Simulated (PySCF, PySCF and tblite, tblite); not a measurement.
# C7H18O3Si: conformers and averaged spectra, part 3 of 4

PySCF and tblite. Atoms count from 0. The steps go on from the part before.

### Step 6. Shieldings, conformer 2: PBE0/6-31G*

Job settings and geometry (Å):

```
{"job": {"xc": "PBE0", "basis": "6-31G*", "kind": "nmr", "pop": false}, "charge": 0, "multiplicity": 1}
C     -1.812577    -1.611058    -2.459899
C     -1.491535    -1.740191    -0.977978
O     -1.138921    -0.479761    -0.462918
Si    -0.235690    -0.151806     0.862681
C     -1.023255    -0.824736     2.451951
O     -0.032708     1.456452     0.823065
C     -1.012278     2.460652     0.718160
C     -0.340264     3.785229     0.389049
O      1.235523    -0.833667     0.845868
C      2.325328    -0.544516     0.001163
C      3.526161    -1.372957     0.431154
H     -0.942650    -1.243348    -2.997688
H     -2.628514    -0.907722    -2.602904
H     -2.099517    -2.578172    -2.863813
H     -0.668103    -2.447567    -0.827353
H     -2.365859    -2.113768    -0.430970
H     -0.980819    -1.908094     2.491240
H     -0.523064    -0.446454     3.336718
H     -2.067881    -0.533582     2.513055
H     -1.550166     2.532688     1.671415
H     -1.730408     2.190171    -0.062355
H      0.380427     4.036602     1.162590
H      0.183712     3.708843    -0.559850
H     -1.084581     4.574248     0.324016
H      2.053033    -0.775644    -1.036014
H      2.553606     0.524361     0.062840
H      3.789485    -1.133727     1.457693
H      4.374197    -1.162689    -0.215176
H      3.287410    -2.431836     0.374579
```

Output:

```text
coarse grid: 23648 points
cycle   1  E = -792.0209557895  dE =  1.230e+00  |g| = 1.074e+00  |ddm| = 4.612e+00
cycle   2  E = -791.8292997239  dE =  1.917e-01  |g| = 1.476e+00  |ddm| = 2.287e+00
cycle   3  E = -792.2502144978  dE = -4.209e-01  |g| = 1.306e-01  |ddm| = 1.440e+00
cycle   4  E = -792.2536324905  dE = -3.418e-03  |g| = 4.094e-02  |ddm| = 1.294e-01
cycle   5  E = -792.2540477453  dE = -4.153e-04  |g| = 5.214e-03  |ddm| = 3.746e-02
cycle   6  E = -792.2540526144  dE = -4.869e-06  |g| = 2.398e-03  |ddm| = 6.032e-03
final grid: 220704 points
cycle   7  E = -792.1486519081  dE = -2.730e-05  |g| = 1.493e-02  |ddm| = 2.638e-02
cycle   8  E = -792.1486154328  dE =  3.648e-05  |g| = 2.036e-02  |ddm| = 2.643e-02
cycle   9  E = -792.1487007690  dE = -8.534e-05  |g| = 1.729e-03  |ddm| = 1.559e-02
cycle  10  E = -792.1487014233  dE = -6.542e-07  |g| = 1.698e-04  |ddm| = 1.645e-03
cycle  11  E = -792.1487014277  dE = -4.406e-09  |g| = 9.698e-05  |ddm| = 2.344e-04
cycle  12  E = -792.1487014294  dE = -1.697e-09  |g| = 3.178e-05  |ddm| = 1.038e-04
cycle  13  E = -792.1487014296  dE = -1.855e-10  |g| = 5.831e-06  |ddm| = 3.031e-05
converged SCF energy = -792.1487014296

GIAO shielding tensors (ppm)
atom      isotropic    diamagn.    paramagn.     s11        s22        s33       span
  0 C      176.745     249.247     -72.502    160.290    175.180    194.764     34.474
  1 C      139.108     240.407    -101.299    111.827    127.083    178.415     66.588
  2 O      280.606     398.472    -117.865    234.842    267.361    339.615    104.774
  3 Si     455.812     885.825    -430.012    438.559    457.245    471.634     33.074
  4 C      199.873     253.900     -54.027    194.134    199.223    206.261     12.127
  5 O      283.837     396.611    -112.773    232.138    282.008    337.365    105.228
  6 C      138.779     240.606    -101.827    112.303    125.200    178.834     66.530
  7 C      176.997     249.102     -72.105    160.654    175.294    195.043     34.389
  8 O      282.734     392.591    -109.857    246.014    268.474    333.715     87.701
  9 C      139.182     244.040    -104.857    113.473    125.848    178.226     64.753
 10 C      177.050     249.031     -71.982    160.725    175.426    194.997     34.273
 11 H       31.000      31.105      -0.105     27.093     30.396     35.511      8.418
 12 H       30.962      30.374       0.588     27.271     29.565     36.050      8.779
 13 H       31.508      29.405       2.102     27.576     28.641     38.306     10.730
 14 H       28.157      31.418      -3.261     22.359     29.404     32.708     10.349
 15 H       28.337      30.366      -2.029     22.482     29.102     33.426     10.944
 16 H       32.407      31.982       0.425     28.063     30.508     38.650     10.586
 17 H       32.480      31.479       1.001     28.161     29.905     39.373     11.213
 18 H       32.726      31.906       0.820     28.332     30.490     39.357     11.025
 19 H       28.350      30.329      -1.979     22.397     29.181     33.472     11.075
 20 H       28.134      31.546      -3.412     21.915     29.982     32.505     10.590
 21 H       31.012      30.020       0.993     27.301     29.561     36.174      8.873
 22 H       31.027      30.858       0.169     27.189     30.251     35.639      8.450
 23 H       31.553      29.108       2.445     27.583     28.749     38.327     10.743
 24 H       28.223      32.969      -4.747     22.196     29.615     32.857     10.662
 25 H       28.059      32.506      -4.447     21.731     29.974     32.471     10.740
 26 H       31.025      30.031       0.994     27.149     29.828     36.098      8.950
 27 H       31.535      29.305       2.231     27.566     28.786     38.255     10.689
 28 H       31.032      30.261       0.772     27.146     29.981     35.970      8.824
```

Wall time 35 s (1 thread of Intel Xeon 6975P-C, shared host); peak memory 1 GiB.

This run: HOMO -7.69 eV, LUMO 2.25 eV; dipole 0.95 D.

### Step 7. Shieldings, conformer 3: PBE0/6-31G*

Job settings and geometry (Å):

```
{"job": {"xc": "PBE0", "basis": "6-31G*", "kind": "nmr", "pop": false}, "charge": 0, "multiplicity": 1}
C      0.719588     3.721467    -0.168651
C     -0.122038     2.621854     0.460945
O      0.513895     1.382442     0.272995
Si    -0.100584    -0.103562     0.488134
C     -0.467580    -0.455272     2.330086
O      0.968078    -1.156339    -0.128888
C      2.334880    -1.292803     0.169153
C      2.994932    -2.168994    -0.884784
O     -1.441296    -0.199695    -0.420157
C     -2.210134    -1.335814    -0.726439
C     -3.171912    -1.003164    -1.857273
H      0.837490     3.531454    -1.231831
H      1.704766     3.744208     0.289773
H      0.237598     4.685320    -0.028378
H     -1.116510     2.592574     0.004742
H     -0.242034     2.802162     1.536387
H     -0.728237    -1.497243     2.494674
H      0.390960    -0.233830     2.958330
H     -1.296709     0.146131     2.693281
H      2.440272    -1.746497     1.162396
H      2.802539    -0.303478     0.191831
H      2.522750    -3.147723    -0.903225
H      2.883136    -1.712926    -1.864470
H      4.052199    -2.286454    -0.662747
H     -1.546408    -2.156344    -1.017090
H     -2.765814    -1.642828     0.168257
H     -2.612837    -0.699171    -2.737813
H     -3.823665    -0.184955    -1.562073
H     -3.777236    -1.872568    -2.099766
```

Output:

```text
coarse grid: 23648 points
cycle   1  E = -792.0163650918  dE =  1.245e+00  |g| = 1.079e+00  |ddm| = 4.612e+00
cycle   2  E = -791.8105323592  dE =  2.058e-01  |g| = 1.503e+00  |ddm| = 2.350e+00
cycle   3  E = -792.2471256476  dE = -4.366e-01  |g| = 1.384e-01  |ddm| = 1.501e+00
cycle   4  E = -792.2510592669  dE = -3.934e-03  |g| = 4.213e-02  |ddm| = 1.399e-01
cycle   5  E = -792.2515022198  dE = -4.430e-04  |g| = 4.669e-03  |ddm| = 3.811e-02
cycle   6  E = -792.2515070476  dE = -4.828e-06  |g| = 9.936e-04  |ddm| = 5.287e-03
final grid: 220704 points
cycle   7  E = -792.1465650130  dE = -2.863e-05  |g| = 1.449e-02  |ddm| = 2.561e-02
cycle   8  E = -792.1465319129  dE =  3.310e-05  |g| = 1.955e-02  |ddm| = 2.556e-02
cycle   9  E = -792.1466115890  dE = -7.968e-05  |g| = 1.675e-03  |ddm| = 1.504e-02
cycle  10  E = -792.1466122064  dE = -6.174e-07  |g| = 1.448e-04  |ddm| = 1.662e-03
cycle  11  E = -792.1466122105  dE = -4.072e-09  |g| = 5.113e-05  |ddm| = 1.889e-04
cycle  12  E = -792.1466122111  dE = -6.239e-10  |g| = 1.139e-05  |ddm| = 7.326e-05
converged SCF energy = -792.1466122111

GIAO shielding tensors (ppm)
atom      isotropic    diamagn.    paramagn.     s11        s22        s33       span
  0 C      176.964     249.057     -72.093    160.569    175.267    195.056     34.488
  1 C      139.220     240.801    -101.581    112.716    126.211    178.732     66.016
  2 O      281.070     397.086    -116.015    226.374    273.193    343.644    117.270
  3 Si     457.150     886.318    -429.168    455.266    455.616    460.567      5.301
  4 C      200.721     254.647     -53.926    198.194    198.414    205.555      7.362
  5 O      281.214     397.034    -115.820    226.905    273.081    343.655    116.750
  6 C      139.177     240.754    -101.578    112.617    126.162    178.751     66.134
  7 C      176.936     249.057     -72.121    160.490    175.266    195.052     34.562
  8 O      280.970     397.115    -116.145    226.304    273.009    343.597    117.293
  9 C      139.187     240.713    -101.526    112.697    126.154    178.712     66.015
 10 C      176.932     249.054     -72.122    160.495    175.259    195.042     34.546
 11 H       30.979      30.547       0.431     27.131     30.048     35.757      8.626
 12 H       31.032      30.144       0.888     27.280     29.728     36.087      8.807
 13 H       31.549      29.074       2.475     27.562     28.762     38.323     10.761
 14 H       28.121      31.449      -3.328     21.839     29.867     32.658     10.819
 15 H       28.380      30.787      -2.407     22.406     29.407     33.327     10.921
 16 H       32.487      32.402       0.085     28.254     30.203     39.005     10.750
 17 H       32.490      32.423       0.067     28.264     30.199     39.007     10.743
 18 H       32.483      32.429       0.054     28.256     30.220     38.971     10.715
 19 H       28.370      30.748      -2.378     22.404     29.358     33.348     10.944
 20 H       28.112      31.431      -3.319     21.826     29.861     32.648     10.822
 21 H       31.031      30.133       0.898     27.282     29.736     36.075      8.793
 22 H       30.977      30.547       0.430     27.133     30.054     35.744      8.611
 23 H       31.549      29.067       2.483     27.565     28.755     38.328     10.763
 24 H       28.114      31.400      -3.286     21.838     29.852     32.653     10.815
 25 H       28.374      30.750      -2.376     22.399     29.389     33.335     10.936
 26 H       30.976      30.536       0.440     27.133     30.038     35.757      8.625
 27 H       31.031      30.136       0.895     27.277     29.749     36.068      8.791
 28 H       31.547      29.055       2.492     27.564     28.753     38.324     10.760
```

It took 33 s on 1 thread of Intel Xeon 6975P-C, shared host; peak memory 1.1 GiB.

This run: HOMO -7.59 eV, LUMO 2.34 eV; dipole 1.09 D.

### Step 8. Boltzmann average: properties at PBE0/6-31G*

Job settings and geometry (Å):

```
{"job": {"study": "conf", "smiles": "CCO[Si](C)(OCC)OCC", "search": {"seed": 714, "n_embed": 200, "ff_keep": 30, "window": 3.0, "nmax": 10, "temps": [220, 260, 298.15, 340, 380], "t_ref": 298.15, "order": 0.001}, "level": {"nmr": {"xc": "PBE0", "basis": "6-31G*"}}, "kind": "conf"}, "charge": 0, "multiplicity": 1}
C     -1.812577    -1.611058    -2.459899
C     -1.491535    -1.740191    -0.977978
O     -1.138921    -0.479761    -0.462918
Si    -0.235690    -0.151806     0.862681
C     -1.023255    -0.824736     2.451951
O     -0.032708     1.456452     0.823065
C     -1.012278     2.460652     0.718160
C     -0.340264     3.785229     0.389049
O      1.235523    -0.833667     0.845868
C      2.325328    -0.544516     0.001163
C      3.526161    -1.372957     0.431154
H     -0.942650    -1.243348    -2.997688
H     -2.628514    -0.907722    -2.602904
H     -2.099517    -2.578172    -2.863813
H     -0.668103    -2.447567    -0.827353
H     -2.365859    -2.113768    -0.430970
H     -0.980819    -1.908094     2.491240
H     -0.523064    -0.446454     3.336718
H     -2.067881    -0.533582     2.513055
H     -1.550166     2.532688     1.671415
H     -1.730408     2.190171    -0.062355
H      0.380427     4.036602     1.162590
H      0.183712     3.708843    -0.559850
H     -1.084581     4.574248     0.324016
H      2.053033    -0.775644    -1.036014
H      2.553606     0.524361     0.062840
H      3.789485    -1.133727     1.457693
H      4.374197    -1.162689    -0.215176
H      3.287410    -2.431836     0.374579
```

Output:

```text
conformer  sym    E(xTB)   E(DFT)   G(298.15 K)  weight  dipole/D
    1     C1      0.000    0.000    1.391   0.0860    0.760
    2     C1      3.022    0.246    0.000   0.8994    0.947
    3     C3      2.174    1.639    2.443   0.0146    1.089

mean shielding (ppm) by class
class atoms           220 K      260 K   298.15 K      340 K      380 K
  0 C  0,7,10       176.836    176.829    176.824    176.819    176.815
  1 C  1,6,9        138.902    138.894    138.888    138.882    138.877
  2 O  2,5,8        281.463    281.393    281.336     281.28    281.232
  3 Si 3            455.437    455.415    455.399    455.385    455.373
  4 C  4            199.955    199.964    199.972     199.98    199.988
  5 H  11,12,13      31.173     31.173     31.172     31.171     31.171
  6 H  14,15,19      28.211     28.211     28.211     28.211     28.212
  7 H  16,17,18      32.533     32.532     32.532     32.531     32.531
```

The search (ETKDG, MMFF94s, GFN2-xTB) embedded 200 structures, kept 5 distinct ones after the force field and 4 after xTB; 3 were carried on (window 3.0 kcal/mol at the search's own energies). Energies: PBE0/6-31G* with D3(BJ).

The conformers at 298 K:

```tsv
no.	group	mirror pair	ΔE xTB	ΔE DFT	ΔG	weight (%)	μ (D)	C0–C1–O2–Si3 (°)	C1–O2–Si3–O5 (°)	O2–Si3–O5–C6 (°)	Si3–O5–C6–C7 (°)	A, B, C (GHz)
1	C1	yes	0.00	0.00	1.39	8.6	0.76	-67	-177	59	-78	0.95, 0.76, 0.63
2	C1	yes	3.02	0.25	0.00	89.9	0.95	-157	173	53	-167	0.78, 0.70, 0.50
3	C3	yes	2.17	1.64	2.44	1.5	1.09	-167	170	54	-166	0.74, 0.74, 0.48
```

Energies in kcal/mol. ΔG holds xTB vibrations and rotation, symmetry numbers and mirror pairs.

Weights (%) by temperature:

```tsv
no.	220 K	260 K	298 K	340 K	380 K
2	91.7	90.8	89.9	89.0	88.2
1	7.6	8.2	8.6	9.0	9.4
3	0.6	1.0	1.5	1.9	2.4
```

Other ways of weighting, at the same temperature:

```tsv
scheme	2	1	3	mean μ (D)
DFT free energy	90	9	1	0.93
DFT energy, symmetry counted	39	59	1	0.84
DFT energy alone	38	58	4	0.84
xTB energy, symmetry counted	1	99	1	0.76
xTB free energy	8	86	6	0.80
lowest conformer only	100	0	0	0.95
equal weights	33	33	33	0.93
conformers found from three starts alone	100	0	0	0.95
```

Shifts against references run at the same level ($^{13}$C TMS 196.4, $^{29}$Si TMS 415.5, $^{17}$O H2O 326.0, $^{1}$H TMS 32.41 ppm of shielding), by class of atoms, at 298 K:

```tsv
atoms	environment	no. 2	no. 1	no. 3	average
C1, C6, C9	sp3 CH2 bonded to O	57.4	59.0	57.2	57.5
C0, C7, C10	methyl carbon	19.5	20.7	19.4	19.6
C4	methyl carbon bonded to Si	-3.5	-4.5	-4.3	-3.6
H14, H15, H19 and 3 more	hydrogen on an sp3 CH2 bonded to O	4.20	4.19	4.17	4.20
H11, H12, H13 and 6 more	hydrogen on a methyl carbon	1.23	1.37	1.23	1.24
H16, H17, H18	hydrogen on a methyl carbon bonded to Si	-0.13	-0.07	-0.08	-0.12
O2, O5, O8	oxygen bonded to C, Si	43.6	55.6	44.9	44.6
Si3	silicon bonded to C, 3 O	-40.3	-35.3	-41.7	-39.9
```

Effective distances for nuclear Overhauser effects, ⟨r⁻⁶⟩^(−1/6) over all pairs of two classes (Å): H11···H14 3.11; H14···H16 3.88.

### Step 9. Shieldings, conformer 1: OPBE/6-31G*

Job settings and geometry (Å):

```
{"job": {"xc": "OPBE", "basis": "6-31G*", "kind": "nmr", "pop": false}, "charge": 0, "multiplicity": 1}
C      2.703773    -0.676834    -1.020623
C      1.549896    -1.651882    -0.840607
O      0.338332    -1.000133    -0.556543
Si    -0.070092    -0.158680     0.788114
C      0.248539    -1.199862     2.345856
O     -1.616200     0.293319     0.581724
C     -2.758937    -0.495584     0.369908
C     -2.852101    -0.988779    -1.066613
O      0.767963     1.214671     1.018784
C      0.445426     2.518709     0.601294
C      0.624863     2.699443    -0.898538
H      3.622753    -1.220365    -1.223845
H      2.821710    -0.086726    -0.116216
H      2.495463    -0.004851    -1.848964
H      1.782589    -2.355470    -0.032549
H      1.383971    -2.219966    -1.762803
H     -0.321859    -0.838696     3.195297
H     -0.027418    -2.237503     2.179623
H      1.296024    -1.180206     2.628383
H     -3.617690     0.140758     0.611939
H     -2.751269    -1.348433     1.057540
H     -1.964136    -1.566270    -1.305195
H     -3.736725    -1.607523    -1.192154
H     -2.907269    -0.143215    -1.747076
H     -0.590828     2.735586     0.878100
H      1.112241     3.190504     1.152301
H      1.655663     2.499758    -1.179896
H      0.367309     3.715775    -1.184972
H     -0.021898     2.000404    -1.421408
```

Output:

```text
coarse grid: 23648 points
cycle   1  E = -792.3806982796  dE =  9.950e-01  |g| = 1.200e+00  |ddm| = 4.704e+00
cycle   2  E = -791.8312419772  dE =  5.495e-01  |g| = 2.017e+00  |ddm| = 3.338e+00
cycle   3  E = -792.6784007265  dE = -8.472e-01  |g| = 2.432e-01  |ddm| = 2.383e+00
cycle   4  E = -792.6912635152  dE = -1.286e-02  |g| = 6.825e-02  |ddm| = 2.750e-01
cycle   5  E = -792.6923527200  dE = -1.089e-03  |g| = 1.368e-02  |ddm| = 6.213e-02
cycle   6  E = -792.6923810308  dE = -2.831e-05  |g| = 8.177e-03  |ddm| = 1.772e-02
cycle   7  E = -792.6923937825  dE = -1.275e-05  |g| = 1.347e-03  |ddm| = 7.618e-03
cycle   8  E = -792.6923941705  dE = -3.879e-07  |g| = 2.843e-04  |ddm| = 1.583e-03
final grid: 220704 points
cycle   9  E = -792.5470224948  dE = -2.273e-05  |g| = 3.616e-02  |ddm| = 6.308e-02
cycle  10  E = -792.5464098306  dE =  6.127e-04  |g| = 6.632e-02  |ddm| = 8.093e-02
cycle  11  E = -792.5472825109  dE = -8.727e-04  |g| = 3.576e-03  |ddm| = 5.478e-02
cycle  12  E = -792.5472856679  dE = -3.157e-06  |g| = 4.671e-04  |ddm| = 4.101e-03
cycle  13  E = -792.5472857077  dE = -3.984e-08  |g| = 2.306e-04  |ddm| = 5.977e-04
cycle  14  E = -792.5472857177  dE = -1.000e-08  |g| = 6.135e-05  |ddm| = 2.392e-04
cycle  15  E = -792.5472857184  dE = -7.155e-10  |g| = 1.719e-05  |ddm| = 6.925e-05
converged SCF energy = -792.5472857184

GIAO shielding tensors (ppm)
atom      isotropic    diamagn.    paramagn.     s11        s22        s33       span
  0 C      174.994     252.521     -77.527    160.030    175.272    189.679     29.649
  1 C      135.916     239.684    -103.768    105.092    125.898    176.759     71.667
  2 O      252.556     398.745    -146.189    198.684    274.618    284.367     85.683
  3 Si     438.410     885.321    -446.911    421.298    445.735    448.198     26.901
  4 C      200.001     255.309     -55.308    194.023    199.833    206.146     12.122
  5 O      277.579     396.631    -119.052    233.643    293.821    305.274     71.630
  6 C      134.980     238.491    -103.511    102.667    125.816    176.457     73.790
  7 C      176.571     251.812     -75.241    160.759    175.946    193.009     32.250
  8 O      264.219     395.482    -131.263    230.293    272.597    289.767     59.474
  9 C      135.298     240.023    -104.725    104.095    124.470    177.328     73.233
 10 C      174.908     252.983     -78.075    158.998    174.664    191.061     32.063
 11 H       31.530      30.224       1.306     27.464     28.625     38.500     11.036
 12 H       30.663      32.018      -1.355     26.558     31.757     33.675      7.117
 13 H       30.868      31.780      -0.912     27.559     30.029     35.016      7.457
 14 H       28.191      30.448      -2.257     23.150     28.363     33.060      9.910
 15 H       28.254      29.907      -1.652     22.726     28.109     33.929     11.202
 16 H       32.507      31.071       1.436     28.173     29.971     39.376     11.203
 17 H       32.550      32.019       0.531     28.206     30.500     38.945     10.738
 18 H       32.359      31.937       0.423     27.912     30.740     38.427     10.515
 19 H       28.255      29.259      -1.004     22.714     27.864     34.186     11.472
 20 H       28.152      29.645      -1.493     22.826     28.372     33.258     10.431
 21 H       30.456      31.389      -0.934     25.060     31.498     34.809      9.749
 22 H       31.685      30.063       1.622     27.788     28.609     38.657     10.869
 23 H       31.036      31.262      -0.226     27.900     29.516     35.691      7.791
 24 H       27.855      30.181      -2.326     23.089     27.676     32.801      9.713
 25 H       28.377      29.569      -1.193     22.876     27.916     34.338     11.462
 26 H       30.910      31.803      -0.894     27.293     30.301     35.135      7.843
 27 H       31.521      30.691       0.830     27.662     28.337     38.563     10.901
 28 H       30.810      33.108      -2.298     26.947     31.715     33.768      6.821
```

Wall time 53 s (1 thread of Intel Xeon 6975P-C, shared host); peak memory 0.87 GiB.

Key values: HOMO -5.94 eV, LUMO 1.72 eV; dipole 0.72 D.

(Part 3 of 4 ends here.)
